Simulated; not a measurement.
# H on a two-dimensional sheet of AlP of the honeycomb type: a line through a two-coordinate scan, part 2 of 2

How does the energy of H on a two-dimensional sheet of AlP of the honeycomb type (2 atoms of substrate and one adsorbate in a 1 × 1 cell) vary with position of H3 along the long diagonal of the hexagonal surface cell, from above Al1, at height of H3 above the plane of Al1 = 2.07 Å?

DFT PBE+D3(BJ), scalar-relativistic, plane waves, PAW. The steps go on from the part before.

**9. Grid point (3.02 Å, 2.07 Å)**

The input, input.yaml:

```yaml
crystal:
  lattice:
    - [3.9263056458, 0.0, 0.0]
    - [-1.9631528229, 3.4002804323, 0.0]
    - [0.0, 0.0, 17.0087508995]
  atoms:
    - { symbol: Al, position: [0.3333333333, 0.6666666667, 0.2356875542] }
    - { symbol: P, position: [0.6666666667, 0.3333333333, 0.2351730602] }
    - { symbol: H, position: [0.7777777778, 0.2222222222, 0.3573896129], spin: 1.0 }
basis:
  ecutwfc: 420
kpoints:
  mp_grid: { grid: [9, 9, 1] }
hamiltonian:
  xc: pbe
  pseudopotentials: { kind: paw, paw: { folder: soft_1 } }
  dispersion: d3bj
scf:
  occupations: { method: gaussian, width: 0.05 }
output:
  forces: true
  eigenvalues: true
  populations: true
  write_density: true
  write_potential: true
  elf: true
  volumetric_format: npy
magnetization:
  spin_polarized: true
efield:
  axis: 3
  dipole_correction: true
  ramp_width: 0.04
```

The run is started by

```sh
$ dft run input.yaml --threads 1 --pin off --max-ram 3072MiB --backend cpu --events-out ev --progress --plain --runs-dir out
```

What it wrote, cut to the lines that bear on the results:

```text
[...]
WARN: The output density's exchange-correlation potential varies sharply where the density is thin. Do not read a vacuum level from v_tot or v_xc, or from such a field of the output density. On a cell that repeats whose density bears no net charge and no dipole along the vacuum's axis use [...]
this state was not tested for a lower state beside it, because the mixer in use, unlike msr1, does not test its closes by its own steps (another_mixer; see scf.mixing.algorithm and scf.lower_state_search)
SCF converged after 15 iterations
Magnetization: 1.0000 μB (5.0000 up, 4.0000 down)
Absolute magnetization: 1.0451 μB (∫|ρ↑−ρ↓|, with the PAW one-centre terms)
Spin contamination: 0.0092 ħ² per cell (⟨S²⟩ above its minimum at these occupations)
Per-site moments (μB) at R_I (Å): [(0.028557692378839004, 0.935084086245019), (0.07600243510510027, 0.9123772387928285), (0.48141219834944793, 0.9123772387928285)]
Free energy (F): -1307.427122 eV
[...]
E sigma→0 (E₀):  -1307.427122 eV
Fermi energy:    -2.270336 eV
Dipole field:    D = -0.067608 V/Å  (p = -0.084841 e·Å, saw-weighted, corrected)
Work function:   Φ+ = 4.9391 eV   Φ− = 3.7892 eV
Levels:          The Fermi level and band energies are counted from a zero that moves with the ramp; work functions are not
[...]
--- Forces (eV/Å), atoms counted from 1 ---
  atom   1  Al     0.18727768    -0.10812482     0.10143788
  atom   2  P     -0.25723944     0.14851726     0.23463990
  atom   3  H      0.06995849    -0.04039055    -0.33611210
[...]
--- Band table (eV; the first three rows and the last of 50) ---
  k-point 0 ↑: bands = ["-14.8553", "-7.2631", "-5.1351", "-5.1278", "-3.3776", "-1.5557", "0.4604", "0.4774", "0.8099"]
[...]
--- Löwdin populations: 3 sites ---
  site symbol       q [e]    m [muB]
     0     Al      2.4161     0.1275
     1      P      5.3640     0.1386
     2      H      1.1030     0.7054
  spilling = 0.012991 (of n_electrons = 9.000000)
```

It took 35 s on 1 thread of Arm Neoverse N1, shared host; peak memory 0.43 GiB.

Read from this run: gap on the mesh 0.73 eV; ionisation potential 5.31 eV (top face), 4.16 eV (bottom face); electron affinity 4.57 eV (top face), 3.42 eV (bottom face); dipole along +c -0.085 e·Å per cell.

**10. Grid point (4.53 Å, 2.07 Å)**

Changes to input.yaml since step 9:

```diff
@@ -8,3 +8,3 @@
     - { symbol: P, position: [0.6666666667, 0.3333333333, 0.2351730602] }
-    - { symbol: H, position: [0.7777777778, 0.2222222222, 0.3573896129], spin: 1.0 }
+    - { symbol: H, position: [1.0, 0.0, 0.3573896129], spin: 1.0 }
 basis:
@@ -23,6 +23,2 @@
   populations: true
-  write_density: true
-  write_potential: true
-  elf: true
-  volumetric_format: npy
 magnetization:
```

The run is started by

```sh
$ dft run input.yaml --threads 1 --pin off --max-ram 3072MiB --backend cpu --events-out ev --progress --plain --runs-dir out
```

What it wrote, cut to the lines that bear on the results:

```text
[...]
this state was not tested for a lower state beside it, because the mixer in use, unlike msr1, does not test its closes by its own steps (another_mixer; see scf.mixing.algorithm and scf.lower_state_search)
SCF converged after 11 iterations
Magnetization: 1.0000 μB (5.0000 up, 4.0000 down)
Absolute magnetization: 1.0280 μB (∫|ρ↑−ρ↓|, with the PAW one-centre terms)
Spin contamination: 0.0048 ħ² per cell (⟨S²⟩ above its minimum at these occupations)
Per-site moments (μB) at R_I (Å): [(0.008395197868613957, 0.9350840863380127), (0.06992682107254627, 0.9350840863380127), (0.7739247122887036, 1.2662826438634094)]
Free energy (F): -1307.391103 eV
[...]
E sigma→0 (E₀):  -1307.391103 eV
Fermi energy:    -2.840764 eV
Dipole field:    D = -0.028197 V/Å  (p = -0.035385 e·Å, saw-weighted, corrected)
Work function:   Φ+ = 5.0937 eV   Φ− = 4.6141 eV
Levels:          The Fermi level and band energies are counted from a zero that moves with the ramp; work functions are not
[...]
--- Forces (eV/Å), atoms counted from 1 ---
  atom   1  Al     0.00000000     0.00000000     0.18722956
  atom   2  P      0.00000000    -0.00000000    -0.07563307
  atom   3  H     -0.00000000    -0.00000000    -0.11175508
[...]
--- Band table (eV; the first three rows and the last of 24) ---
  k-point 0 ↑: bands = ["-14.2886", "-6.8437", "-4.5767", "-4.5767", "-4.0476", "-0.8055", "0.9255", "0.9255", "1.1154"]
[...]
--- Löwdin populations: 3 sites ---
  site symbol       q [e]    m [muB]
     0     Al      2.4655     0.0055
     1      P      5.4319     0.1186
     2      H      1.0124     0.8682
  spilling = 0.010022 (of n_electrons = 9.000000)
```

It took 17 s on 1 thread of Arm Neoverse N1, shared host; peak memory 0.36 GiB.

From the log: gap on the mesh 1.43 eV; ionisation potential 5.81 eV (top face), 5.33 eV (bottom face); electron affinity 4.38 eV (top face), 3.90 eV (bottom face); dipole along +c -0.035 e·Å per cell.

**11. Point (6.04 Å, 2.07 Å)**

Changes to input.yaml since step 10:

```diff
@@ -8,3 +8,3 @@
     - { symbol: P, position: [0.6666666667, 0.3333333333, 0.2351730602] }
-    - { symbol: H, position: [1.0, 0.0, 0.3573896129], spin: 1.0 }
+    - { symbol: H, position: [1.2222222222, -0.2222222222, 0.3573896129], spin: 1.0 }
 basis:
```

The run is started by

```sh
$ dft run input.yaml --threads 1 --pin off --max-ram 3072MiB --backend cpu --events-out ev --progress --plain --runs-dir out
```

What it wrote, cut to the lines that bear on the results:

```text
Warning: RAYON_NUM_THREADS=1 ignored (pool sized by the plan → 1); use --threads N
[...]
[... 5 set-up lines as earlier in the session ...]
[...]
Crystal: 3 atoms, lattice volume = 227.076 Å³
Basis set: ecut = 420 eV, 4497 PW (Γ), exchange–correlation on 54×54×240 points (8 copies of the dense FFT grid, shifted against one another)
Bands: 9, of which v1, the nominal top of the filled ones, is band 5 counted from 1 (4 counted from 0)
[... 1 set-up line as earlier in the session ...]
k-points: 25 of 81 (time reversal used)
[...]
Starting moments: Σ|m| = 1 μB on 1 of 3 sites
[...]
Free energy (F): -1307.678991 eV
[...]
E sigma→0 (E₀):  -1307.678990 eV
Entropy (-TS):   -0.000000 eV (-0.000 meV/atom)
Fermi energy:    -3.283093 eV
Dipole field:    D = -0.056456 V/Å  (p = -0.070846 e·Å, saw-weighted, corrected)
Work function:   Φ+ = 5.7516 eV   Φ− = 4.7913 eV
Levels:          The Fermi level and band energies are counted from a zero that moves with the ramp; work functions are not
[...]
--- Forces (eV/Å), atoms counted from 1 ---
  atom   1  Al    -0.28418496     0.16407426     1.12693274
  atom   2  P     -0.02614910     0.01509719    -0.36246120
  atom   3  H      0.31032301    -0.17916508    -0.76447590
[...]
--- Band table (eV; the first three rows and the last of 50) ---
  k-point 0 ↑: bands = ["-14.5344", "-7.0541", "-4.8025", "-4.7822", "-4.0117", "-0.7387", "0.7374", "0.8473", "0.8983"]
[...]
--- Löwdin populations: 3 sites ---
  site symbol       q [e]    m [muB]
     0     Al      2.5210    -0.0239
     1      P      5.3544     0.3800
     2      H      1.0223     0.6303
  spilling = 0.011372 (of n_electrons = 9.000000)
```

Run time: 41 s. Hardware: 1 thread of Arm Neoverse N1, shared host; peak memory 0.43 GiB.

From the log: gap on the mesh 0.28 eV (a mesh can miss band crossings, so it may be none); dipole along +c -0.071 e·Å per cell.

**12. Results**

The summary covers parts 1 to 2.

| position of H3 along the long diagonal of the hexagonal surface cell, from above Al1 (Å) | step | energy (eV) | slope (eV per Å) | band gap on the k-mesh (eV) | magnetic moment (μB per cell) | dipole moment (e·Å) |
| --- | --- | --- | --- | --- | --- | --- |
| 0.00 | 3 | 0.00 | 0.00 | 0.05 | 1.000 | −0.093 |
| 0.76 | 4 | 0.11 | 0.24 | 0.00 | 0.961 | −0.084 |
| 1.51 | 7 | 0.34 | 0.34 | 0.30 | 1.000 | −0.087 |
| 2.27 | 8 | 0.50 | 0.00 | 0.00 | 1.000 | −0.071 |
| 3.02 | 9 | 0.41 | −0.08 | 0.73 | 1.000 | −0.085 |
| 3.78 | – | 0.41 | 0.07 | 1.17 | 1.000 | −0.064 |
| 4.53 | 10 | 0.44 | 0.00 | 1.43 | 1.000 | −0.035 |
| 5.29 | – | 0.39 | −0.18 | 0.77 | 1.000 | −0.049 |
| 6.04 | 11 | 0.15 | −0.36 | 0.28 | 1.000 | −0.071 |

Energies count from the lowest point of the line. Rows without a step come from runs not printed here or follow by symmetry. Slopes come from the forces (and the stress, where the cell changes), not from differences of energies.

| run | outcome |
| --- | --- |
| step 5, run with dr2_threshold 0.0001, n_extra_bands 16, ecutwfc left out (against step 4) | converged, 15 SCF cycles |

What this shows: The lowest point of the line is at 0.00 Å. The line crosses 2 dips; the next, at 3.02 Å, lies 0.41 eV higher. The highest point computed, at 2.27 Å, lies 0.50 eV above the lowest. The gap on the mesh reads zero on part of the line; semilocal functionals close small gaps early. This is one cut through a surface in two coordinates; the map's lowest point lies off it. Between some neighbouring points the energy changes steeply, from close contacts of the rigid frames or a change of state; the map doesn't tell which. The host is rigid and the atom is kept to this plane, so wells and barriers of the map are not those of diffusion. The gap on the mesh closes on part of the grid.
